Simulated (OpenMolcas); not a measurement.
# A workflow on C3H10Si (trimethylsilane)

We compute the energy (HF/ANO-RCC-MB), then a single-point energy (CASSCF(2,2)/ANO-RCC-VDZP), then the energy along one coordinate (CASPT2(2,2)/ANO-RCC-VDZP), then an energy scan (SC-NEVPT2(2,2)/ANO-RCC-VDZP), then an energy scan (MC-PDFT[tPBE](2,2)/ANO-RCC-VDZP) of C3H10Si (trimethylsilane). 

The results are computed with OpenMolcas 26.06.

### 1 The molecule

The species is C3H10Si (14 atoms), meant as a singlet with charge 0. SMILES: `C[SiH](C)C`. The shape is that of a PBE0-D4/def2-TZVP optimisation.

Bond lengths: C1–Si2 1.874 Å, Si2–C3 1.874 Å, Si2–C4 1.874 Å, C1–H5 1.093 Å, C1–H6 1.093 Å, C1–H7 1.094 Å, Si2–H8 1.494 Å, C3–H9 1.094 Å, C3–H10 1.093 Å, C3–H11 1.093 Å, C4–H12 1.093 Å, C4–H13 1.094 Å, C4–H14 1.093 Å. Some angles: C1–Si2–C3 110.3°, C1–Si2–C4 110.3°, C3–Si2–C4 110.3°, C1–Si2–H8 108.6°, C3–Si2–H8 108.6°, C4–Si2–H8 108.6°, Si2–C1–H5 111.2°, Si2–C1–H6 111.1°, Si2–C1–H7 110.9°, Si2–C3–H9 110.9°.

### 2 The energy at HF/ANO-RCC-MB (DKH2) (run 1)

Contents of mol.xyz:

```xyz
14

C     -0.956800     1.082600    -1.038400
Si    -0.338800    -0.014600     0.348900
C      1.239400     0.684100     1.077800
C     -0.051300    -1.756700    -0.277600
H     -1.888100     0.697200    -1.460900
H     -1.145900     2.098700    -0.683100
H     -0.221600     1.141300    -1.845900
H     -1.379500    -0.059300     1.420400
H      2.029000     0.733500     0.322800
H      1.601800     0.063500     1.901200
H      1.081800     1.694100     1.464300
H     -0.968800    -2.184000    -0.689800
H      0.706900    -1.767300    -1.065700
H      0.291900    -2.413100     0.526000
```

Contents of step1.inp:

```
&GATEWAY
  COORD
  mol.xyz
  BASIS
  ANO-RCC-MB
  GROUP
  NoSym

&SEWARD

&SCF
  PRORBITALS
  0

&LOCALISATION
  OCCUPIED
  FREEZE
  PIPEK-MEZEY

&LOCALISATION
  FILEORB
  $Project.LocOrb
  VIRTUAL
  PIPEK-MEZEY
```

Command:

```console
export MOLCAS_MEM=1860
pymolcas step1.inp > step1.log
```

The program printed, cut to the lines that bear on the results:

```text
--- Start Module: gateway ---
[...]
--- Stop Module: gateway /rc=_RC_ALL_IS_WELL_ ---
[...]
      Basis functions           34
[...]
       Convergence after   8 Iterations
[...]
::    Total SCF energy                               -408.8306474815
[...]
      Total spin, S                                     0.0000000000
[...]
      Total electronic charge=   42.000000
      Total            charge=   -0.000000
[...]
      Dipole Moment (debye):
      Origin of the operator (angstrom)=   -0.0891   -0.0038    0.0917
                   X=  3.0351E-01               Y=  1.2655E-02               Z= -3.1200E-01           Total=  4.3546E-01
      Quadrupole Moment (debye*angstrom):
[...]
--- Start Module: localisation ---
[...]
--- Stop Module: localisation /rc=_RC_ALL_IS_WELL_ ---
--- Start Module: localisation ---
[...]
--- Stop Module: localisation /rc=_RC_ALL_IS_WELL_ ---
[...]
```

Run time: 3.6 s. Hardware: 1 thread of Intel Xeon 6975P-C (Granite Rapids), shared host; peak memory 0.41 GiB.

### 3 The energy at CASSCF(2,2)/ANO-RCC-VDZP (DKH2, RICD fitting) (run 2)

mol.xyz is that of step 2.

Contents of step2.input:

```
* C3H10Si CASSCF
&gateway
coord = mol.xyz
basis = ANO-RCC-MB
group = NoSym
&seward
&rasscf
fileorb = $CurrDir/step1.LocOrb
alter = 1
1 20 21
spin = 1
nactel = 2 0 0
inactive = 20
ras2 = 2
orblisting = Nothing
>>> COPY $Project.RunFile RUNFIL1
>>> COPY $Project.RasOrb INPORB
&gateway
coord = mol.xyz
basis = ANO-RCC-VDZP
group = NoSym
ricd
&seward
>>> COPY $Project.RunFile RUNFIL2
&expbas
&rasscf
fileorb = $Project.ExpOrb
spin = 1
nactel = 2 0 0
inactive = 20
ras2 = 2
orblisting = Nothing
orbappear = Compact
```

Command:

```console
export MOLCAS_MEM=1860
pymolcas step2.input > step2.log
```

The program printed, cut to the lines that bear on the results:

```text
--- Start Module: gateway ---
[...]
      Basis functions           34
[...]
      Number of active orbitals                  2
[...]
      Spin quantum number                      0.0
[...]
      Active orbitals                            2
[...]
      Number of CSFs                             3
[...]
      Number of root(s) required                 1
[...]
      Convergence after 10 iterations
[...]
      printout of CI-coefficients larger than  0.05 for root  1
      energy=    -408.841672
      conf/sym  11     Coeff  Weight
             1  20   0.99532 0.99067
             3  02  -0.09659 0.00933
      Natural orbitals and occupation numbers for root  1
      sym 1:   1.981342   0.018658
      ************************************************************************************************************************
      *                                                    Final results                                                     *
[...]
::    RASSCF root number  1 Total energy:   -408.84167227
[...]
      Basis functions          110
[...]
      Convergence after 13 iterations
[...]
::    RASSCF root number  1 Total energy:   -409.09991708
[...]
      Total electronic charge=   42.000000
      Total            charge=   -0.000000
[...]
```

Run time: 11 s. Hardware: 1 thread of Intel Xeon 6975P-C (Granite Rapids), shared host; peak memory 0.41 GiB.

### 4 The energy along one coordinate at CASPT2(2,2)/ANO-RCC-VDZP (DKH2, RICD fitting, ipea shift 0.25 Eh, pt2 variant SS) (run 3)

Contents of step3.input:

```
>>> COPY $CurrDir/step2.RasOrb $Project.RasOrb
>>> ForEach K in (1, 2, 3, 4, 5, 6, 7, 8, 9)
&GATEWAY
Coord=$CurrDir/point$K.xyz
Basis=ANO-RCC-VDZP
Group=NoSym
RICD
&SEWARD
&RASSCF
FileOrb=$Project.RasOrb
Spin=1
Nactel=2 0 0
Inactive=20
Ras2=2
OrbListing=Nothing
OrbAppear=Compact
&CASPT2
Imaginary=0.2
Frozen=8
>>> EndDo
```

Command:

```console
export MOLCAS_MEM=1860
pymolcas step3.input > step3.log
```

The program printed:

```text
--- Start Module: gateway ---

                                              &GATEWAY

                       available to each process: 1.9 GB of memory, 1 thread

++    Symmetry information:
      ---------------------

                    Character Table for C1

                             E
                    a        1  x, y, xy, Rz, z, xz, Ry, yz, Rx, I
--

++    Basis set information:
      ----------------------

      Basis set label: C.ANO-RCC...3S2P1D.

      Electronic valence basis set:
      ------------------
      Associated Effective Charge   6.000000 au
      Associated Actual Charge      6.000000 au
      Nuclear Model: Point charge

      Shell  nPrim  nBasis  Cartesian Spherical Contaminant
         s      14       3        X
         p       9       2        X
         d       4       1                 X

      Basis set label: SI.ANO-RCC...4S3P1D.

      Electronic valence basis set:
      ------------------
      Associated Effective Charge  14.000000 au
      Associated Actual Charge     14.000000 au
      Nuclear Model: Point charge

      Shell  nPrim  nBasis  Cartesian Spherical Contaminant
         s      17       4        X
         p      12       3        X
         d       5       1                 X

      Basis set label: C.ANO-RCC...3S2P1D.

      Electronic valence basis set:
      ------------------
      Associated Effective Charge   6.000000 au
      Associated Actual Charge      6.000000 au
      Nuclear Model: Point charge

      Shell  nPrim  nBasis  Cartesian Spherical Contaminant
         s      14       3        X
         p       9       2        X
         d       4       1                 X

      Basis set label: H.ANO-RCC...2S1P.

      Electronic valence basis set:
      ------------------
      Associated Effective Charge   1.000000 au
      Associated Actual Charge      1.000000 au
      Nuclear Model: Point charge

      Shell  nPrim  nBasis  Cartesian Spherical Contaminant
         s       8       2        X
         p       4       1        X
--

++    Molecular structure info:
      -------------------------

                    ************************************************
                    **** Cartesian Coordinates / bohr, angstrom ****
                    ************************************************

     Center  Label                x              y              z                     x              y              z
        1      C1              -1.691156       1.838212      -1.699795             -0.894921       0.972740      -0.899493
        2      SI2             -0.640239      -0.027590       0.659325             -0.338800      -0.014600       0.348900
        3      C3               2.342127       1.292762       2.036747              1.239400       0.684100       1.077800
[... 10 lines of this table left out ...]
       14      H14              0.551611      -4.560098       0.993996              0.291900      -2.413100       0.526000

                    ***************************************
                    *    InterNuclear Distances / bohr    *
                    ***************************************

               1 C1            2 SI2           3 C3            4 C4            5 H5            6 H6
    1 C1       0.000000
    2 SI2      3.186078        0.000000
    3 C3       5.525091        3.540498        0.000000
    4 C4       5.525079        3.540437        5.812412        0.000000
[... 9 lines of this table left out ...]
   14 H14      7.295539        4.698525        6.208804        2.065273        7.769545        8.946920

               7 H7            8 H8            9 H9           10 H10          11 H11          12 H12
    7 H7       0.000000
    8 H8       6.670000        0.000000
    9 H9       5.668967        6.930718        0.000000
   10 H10      7.805031        5.711351        3.339391        0.000000
   11 H11      6.556449        5.711332        3.339506        3.337996        0.000000
   12 H12      6.553930        5.711842        8.133283        8.099967        9.235478        0.000000
   13 H13      5.667677        6.930691        5.954851        6.801746        8.133013        3.339478
   14 H14      7.804151        5.711196        6.802987        5.897811        8.100170        3.337933

              13 H13          14 H14
   13 H13      0.000000
   14 H14      3.339415        0.000000

                    *******************************************
                    *    InterNuclear Distances / angstrom    *
                    *******************************************

               1 C1            2 SI2           3 C3            4 C4            5 H5            6 H6
    1 C1       0.000000
    2 SI2      1.686000        0.000000
    3 C3       2.923752        1.873551        0.000000
    4 C4       2.923746        1.873518        3.075796        0.000000
[... 9 lines of this table left out ...]
   14 H14      3.860633        2.486353        3.285557        1.092895        4.111466        4.734506

[... 171 lines left out ...]
      Convergence after  9 iterations
[... 12 lines left out ...]
      conf/sym  11     Coeff  Weight
[... 14 lines left out ...]
      RASSCF energy for state  1                   -409.07761485
[... 47 lines left out ...]
      Dipole Moment (debye):
[... 112 lines left out ...]
      Imaginary shift                            0.20
[... 51 lines left out ...]
      Total energy:            -409.6279096698
[... 313 lines left out ...]
                                         RASSCF iterations: Energy and convergence statistics
[... 21 lines left out ...]
      energy=    -409.099928
[... 11 lines left out ...]
++    Final optimization conditions:
[... 17 lines left out ...]
      Von Neumann Entropy (Root   1) =  0.06411
[... 104 lines left out ...]
 ###    WARNING: User changed nr of frozen orbitals.                         ###
[... 89 lines left out ...]
      Reference energy:        -409.0999276219
[... 248 lines left out ...]
      Nuclear repulsion energy =  171.37392177
[... 89 lines left out ...]
      printout of CI-coefficients larger than  0.05 for root  1
[... 9 lines left out ...]
      *                                                    Final results                                                     *
[... 19 lines left out ...]
::    RASSCF root number  1 Total energy:   -409.09485332
[... 93 lines left out ...]
      Spin density orbitals for root   1 are written to the SPDORB.1 file
[... 98 lines left out ...]
  FINAL CASPT2 RESULT:
[... 25 lines left out ...]
::    CASPT2 Root  1     Total energy:   -409.63916507
[... 311 lines left out ...]
      Note: transformation to natural orbitals
[... 8 lines left out ...]
      Natural orbitals and occupation numbers for root  1
[... 20 lines left out ...]
      Final state energy(ies):
[... 95 lines left out ...]
      Natural orbitals for root   1 are written to the RASORB.1 file
[... 72 lines left out ...]
 Compute H0 matrices for state    1
[... 34 lines left out ...]
      Reference weight:           0.83421
[... 321 lines left out ...]
      Convergence after 11 iterations
[... 12 lines left out ...]
      conf/sym  11     Coeff  Weight
[... 14 lines left out ...]
      RASSCF energy for state  1                   -409.02875553
[... 47 lines left out ...]
      Dipole Moment (debye):
[... 112 lines left out ...]
      Imaginary shift                            0.20
[... 49 lines left out ...]
      Total energy:            -409.5660116855
[... 313 lines left out ...]
                                         RASSCF iterations: Energy and convergence statistics
[... 21 lines left out ...]
      energy=    -408.992596
[... 11 lines left out ...]
++    Final optimization conditions:
[... 17 lines left out ...]
      Von Neumann Entropy (Root   1) =  0.57791
[... 104 lines left out ...]
 ###    WARNING: User changed nr of frozen orbitals.                         ###
[... 86 lines left out ...]
      Reference energy:        -408.9925959445
[... 248 lines left out ...]
      Nuclear repulsion energy =  150.64169603
[... 89 lines left out ...]
      printout of CI-coefficients larger than  0.05 for root  1
[... 9 lines left out ...]
      *                                                    Final results                                                     *
[... 19 lines left out ...]
::    RASSCF root number  1 Total energy:   -408.97181303
[... 93 lines left out ...]
      Spin density orbitals for root   1 are written to the SPDORB.1 file
[... 96 lines left out ...]
  FINAL CASPT2 RESULT:
[... 26 lines left out ...]
::    CASPT2 Root  1     Total energy:   -409.50085528
[... 312 lines left out ...]
      Note: transformation to natural orbitals
[... 8 lines left out ...]
      Natural orbitals and occupation numbers for root  1
[... 20 lines left out ...]
      Final state energy(ies):
[... 95 lines left out ...]
      Natural orbitals for root   1 are written to the RASORB.1 file
[... 72 lines left out ...]
 Compute H0 matrices for state    1
[... 31 lines left out ...]
      Reference weight:           0.83640
[... 327 lines left out ...]
      Convergence after  7 iterations
[... 12 lines left out ...]
      conf/sym  11     Coeff  Weight
[... 14 lines left out ...]
      RASSCF energy for state  1                   -408.96331204
[... 47 lines left out ...]
      Dipole Moment (debye):
[... 35 lines left out ...]
      Natural Bond Order analysis for root number:  1

++    Natural Bond Order analysis
      ---------------------------
      Based on LoProp computed density
      -------------------------------------------------------------------------------------
      Atom A       Atom B       Bond Order
      -------------------------------------------------------------------------------------
      NBO located      0.996 non-bonded electrons on atom C1
      NBO located      1.000 non-bonded electrons on atom SI2
      NBO located      1.000 non-bonded electrons on atom SI2
      NBO located      0.999 non-bonded electrons on atom SI2
      NBO located      0.999 non-bonded electrons on atom SI2
      NBO located      0.999 non-bonded electrons on atom SI2
      NBO located      0.997 non-bonded electrons on atom C3
      NBO located      0.997 non-bonded electrons on atom C4
      The remaining   17.576 electrons are to be considered as diffuse
--

--

      Average orbitals are written to the RASORB file
      Natural orbitals for root   1 are written to the RASORB.1 file
      Spin density orbitals for root   1 are written to the SPDORB.1 file

--- Stop Module: rasscf /rc=_RC_ALL_IS_WELL_ ---
--- Module rasscf spent 3 seconds ---

--- Start Module: caspt2 ---

                                              &CASPT2

                       available to each process: 1.9 GB of memory, 1 thread

 ###############################################################################
 ###    WARNING: User changed nr of frozen orbitals.                         ###
 ###############################################################################

++    Wave function specifications:
      -----------------------------

      Number of closed shell electrons          24
      Number of electrons in active shells       2
      Max number of holes in RAS1 space          0
      Max number of electrons in RAS3 space      0
      Number of inactive orbitals               12
      Number of active orbitals                  2
      Number of secondary orbitals              88
      Spin quantum number                      0.0
      State symmetry                             1
      Number of CSFs                             3
      Number of CASSCF root(s) available         1
      CASPT2 state passed to geometry opt.       1
      A file JOBMIX will be created
      This is a CASSCF or RASSCF reference function
--

++    Orbital specifications:
      -----------------------

      Symmetry species                           1
                                                 a
      Frozen orbitals                            8
      Inactive orbitals                         12
      Active orbitals                            2
      Secondary orbitals                        88
      Deleted orbitals                           0
      Number of basis functions                110
--

++    CASPT2 specifications:
      ----------------------

      Type of calculation                        SS-CASPT2
      Fock operator                              state-specific
      IPEA shift                                 0.25
      Real shift                                 0.00
      Imaginary shift                            0.20
      The input orbitals will be transformed to quasi-canonical
--

--------------------------------------------------------------------------------
 Estimated memory requirements:
  POLY3 :                   250070
  RHS:                      902512
  SIGMA :                   860896
  PRPCTL:                        0
 Available workspace:    232481112

++ CASPT2 computation for group   1

********************************************************************************
 Multi-State initialization phase begins for group   1
--------------------------------------------------------------------------------
********************************************************************************
 Compute H0 matrices for state    1
--------------------------------------------------------------------------------
--------------------------------------------------------------------------------
 H0 matrices have been computed.

********************************************************************************
  CASPT2 EQUATION SOLUTION
--------------------------------------------------------------------------------

  Total nr of CASPT2 parameters:
   Before reduction:      794420
   After  reduction:      777714

 Variance of |WF0>:       1.6012738866

 The contributions to the second order correlation energy in atomic units.
-----------------------------------------------------------------------------------------------------------------------------
  IT.      VJTU        VJTI        ATVX        AIVX        VJAI        BVAT        BJAT        BJAI        TOTAL       RNORM
-----------------------------------------------------------------------------------------------------------------------------
   1     0.000000   -0.000004    0.000000   -0.006785   -0.012513   -0.000021   -0.048932   -0.453946   -0.522202    0.001188
   2     0.000000   -0.000004    0.000000   -0.006830   -0.012519   -0.000021   -0.048968   -0.453961   -0.522304    0.000115
   3     0.000000   -0.000004    0.000000   -0.006831   -0.012518   -0.000021   -0.048968   -0.453960   -0.522302    0.000010
-----------------------------------------------------------------------------------------------------------------------------

  FINAL CASPT2 RESULT:

      Reference energy:        -408.9633120391
      E2 (Non-variational):      -0.5223008386
      Shift correction:          -0.0033103651
      E2 (Variational):          -0.5256112036
      Total energy:            -409.4889232427
      Residual norm:              0.0000006663
      Reference weight:           0.83682

      Contributions to the CASPT2 correlation energy
      Active & Virtual Only:         -0.0000208818
      One Inactive Excited:          -0.0557977129
      Two Inactive Excited:          -0.4664822438

++ Denominators, etc.
--------------------------------------------------------------------------------------------------------------
 Report on small energy denominators, large coefficients, and large energy contributions.
CASE  SYMM ACTIVE-MIX  NON-ACTIVE INDICES          DENOMINATOR     RHS VALUE       COEFFICIENT     CONTRIBUTION
ATVX     1  Mu1.0001  Se1.023                       0.28113351      0.00000082      0.00035252      0.00000000
ATVX     1  Mu1.0001  Se1.024                       0.29459895     -0.00000050      0.00001825     -0.00000000
BJAIP    1  Se1.045 In1.011 Se1.055 In1.015         2.90858245     -0.07555724      0.02586643     -0.00195440
BJAIP    1  Se1.042 In1.015 Se1.042 In1.015         2.16591435      0.06008233     -0.02750541     -0.00165259
BJAIP    1  Se1.055 In1.015 Se1.055 In1.015         2.74750007      0.07472035     -0.02705241     -0.00202137
BJAIP    1  Se1.041 In1.016 Se1.041 In1.016         2.16439046      0.06198236     -0.02839536     -0.00176001
BJAIM    1  Se1.041 In1.015 Se1.041 In1.016         2.16515241      0.05721265     -0.02620075     -0.00149901
--

   (Skipping property calculation,
    use PROP keyword to activate)
--

  Total CASPT2 energies:
::    CASPT2 Root  1     Total energy:   -409.48892324

  A NEW JOBIPH FILE NAMED 'JOBMIX' IS PREPARED.
********************************************************************************
--- Stop Module: caspt2 /rc=_RC_ALL_IS_WELL_ ---
--- Module caspt2 spent 1 second ---

>>> END FOREACH

.##################.
.# Happy landing! #.
.##################.

    Timing: Wall=85.43 User=78.34 System=6.78
```

It took 86 s on 1 thread of Intel Xeon 6975P-C (Granite Rapids), shared host; peak memory 0.09 GiB.

The scan, from its lowest point:

| Si2–C1 (Å) | energy (kJ/mol) |
| --- | --- |
| 1.686 | 49.8 |
| 1.874 | 0.0 |
| 2.061 | 20.3 |
| 2.342 | 98.4 |
| 2.717 | 212.4 |
| 3.185 | 318.2 |
| 3.747 | 383.4 |
| 4.497 | 409.4 |
| 5.621 | 414.8 |

[end of part 1 of 3]
